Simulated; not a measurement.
# C2H3NSe: ladder of methods at one geometry in Python

Wanted for C2H3NSe: a ladder of methods at one geometry. SMILES: C[Se]C#N.

All numbers are computed with an electronic-structure code through its Python package. The levels of theory stand in the script.

## (1) Starting point

Bond lengths: C1–Se2 1.895 Å, Se2–C3 1.889 Å, C3–N4 1.172 Å, C1–H5 1.118 Å, C1–H6 1.182 Å, C1–H7 1.093 Å. Angles: C1–Se2–C3 89.3°, Se2–C1–H5 113.8°, Se2–C1–H6 109.4°, Se2–C1–H7 112.0°, H5–C1–H6 105.6°, H5–C1–H7 109.5°, H6–C1–H7 105.9°, Se2–C3–N4 173.9°.

No structure file is read: the coordinates are typed or built in the script.

## (2) Script

run_methods.py

```python
"""One geometry of C2H3NSe, method by method."""

import dft

GEOMETRY = """
C    -0.57460    0.69460   -0.19190
Se    0.72420    0.41130    1.15800
C     1.09120   -1.28600    0.41410
N     1.43990   -2.31650   -0.02240
H    -0.15410    0.70880   -1.22790
H    -1.07740    1.75350   -0.03770
H    -1.38790   -0.03360   -0.13800
"""

geometry = dft.Crystal.molecule()
for line in GEOMETRY.strip().splitlines():
    symbol, *xyz = line.split()
    geometry = geometry.atom(symbol, [float(v) for v in xyz])

job = geometry.calculation().basis(gaussian="def2-SVP")

methods = ["mp2", "ccsd", "ccsd_t"]
reports = [job.correlation(m).run().report for m in methods]
print(f"Hartree-Fock reference {reports[0]['reference_energy_ev'] / 27.211386246:.6f} Ha")
best = reports[-1]["free_energy_ev"] - reports[-1]["reference_energy_ev"]
for method, each in zip(methods, reports):
    gained = each["free_energy_ev"] - each["reference_energy_ev"]
    print(f"{method:8s} total {each['free_energy_ev'] / 27.211386246:.6f} Ha  correlation {gained:9.4f} eV  ({100 * gained / best:.1f} % of the last)")
```

## (3) The input behind the calls

The engine receives this input (first run):

```yaml
crystal:
  periodic: [false, false, false]
  atoms:
    - { symbol: C, position_ang: [-0.5746, 0.6946, -0.1919] }
    - { symbol: Se, position_ang: [0.7242, 0.4113, 1.158] }
    - { symbol: C, position_ang: [1.0912, -1.286, 0.4141] }
    - { symbol: "N", position_ang: [1.4399, -2.3165, -0.0224] }
    - { symbol: H, position_ang: [-0.1541, 0.7088, -1.2279] }
    - { symbol: H, position_ang: [-1.0774, 1.7535, -0.0377] }
    - { symbol: H, position_ang: [-1.3879, -0.0336, -0.138] }
basis:
  gaussian:
    orbitals: def2-SVP
correlation:
  method: mp2
```

## (4) Running it

Run with:

```
$ python run_methods.py
```

What it wrote:

```text
Hartree-Fock reference -2531.336269 Ha
mp2      total -2531.998775 Ha  correlation  -18.0277 eV  (93.7 % of the last)
ccsd     total -2532.018224 Ha  correlation  -18.5569 eV  (96.4 % of the last)
ccsd_t   total -2532.043558 Ha  correlation  -19.2463 eV  (100.0 % of the last)
```

Wall time 17 s (1 thread of Arm Neoverse V1, shared host); peak memory 0.37 GiB.

## (5) Inputs of later runs

The engine's inputs for the other runs:

Run 2, against run 1:

```diff
@@ -15 +15 @@
-  method: mp2
+  method: ccsd
```

Run 3, against run 1:

```diff
@@ -15 +15 @@
-  method: mp2
+  method: ccsd_t
```

## (6) What each run gave

From the records of these 3 runs:

```
run  method  energy (eV)  iterations in all  CPU time (s)
  1     mp2  -68899.1966                 13           1.5
  2    ccsd  -68899.7259                 21           5.8
  3  ccsd_t  -68900.4153                 21           9.4
```

Correlation energies (total less mean field):

| method | correlation (eV) | share of the last | miss against the last (eV) | CPU time (s) |
| --- | --- | --- | --- | --- |
| mp2 | -18.028 | 93.7 % | +1.219 | 1.5 |
| ccsd | -18.557 | 96.4 % | +0.689 | 5.8 |
| ccsd_t | -19.246 | 100.0 % | +0.000 | 9.4 |

## (7) Outcome

```
                    quantity       value
               runs compared           3
correlation energy, last run  -19.246 eV
```

mp2 catches 94 % of the correlation energy of ccsd_t. In CPU time, run 3 (ccsd_t) cost about 6.1 times as much as run 1 (mp2). The geometry is a force-field or estimated start, not a minimum of this method, and the basis set is short of its limit. A lower total doesn't mark the better method: functionals have no common bound, and MP2 and coupled cluster aren't variational. Inner cores stay frozen; a filled d shell under the valence of the heavier atoms is correlated with it.
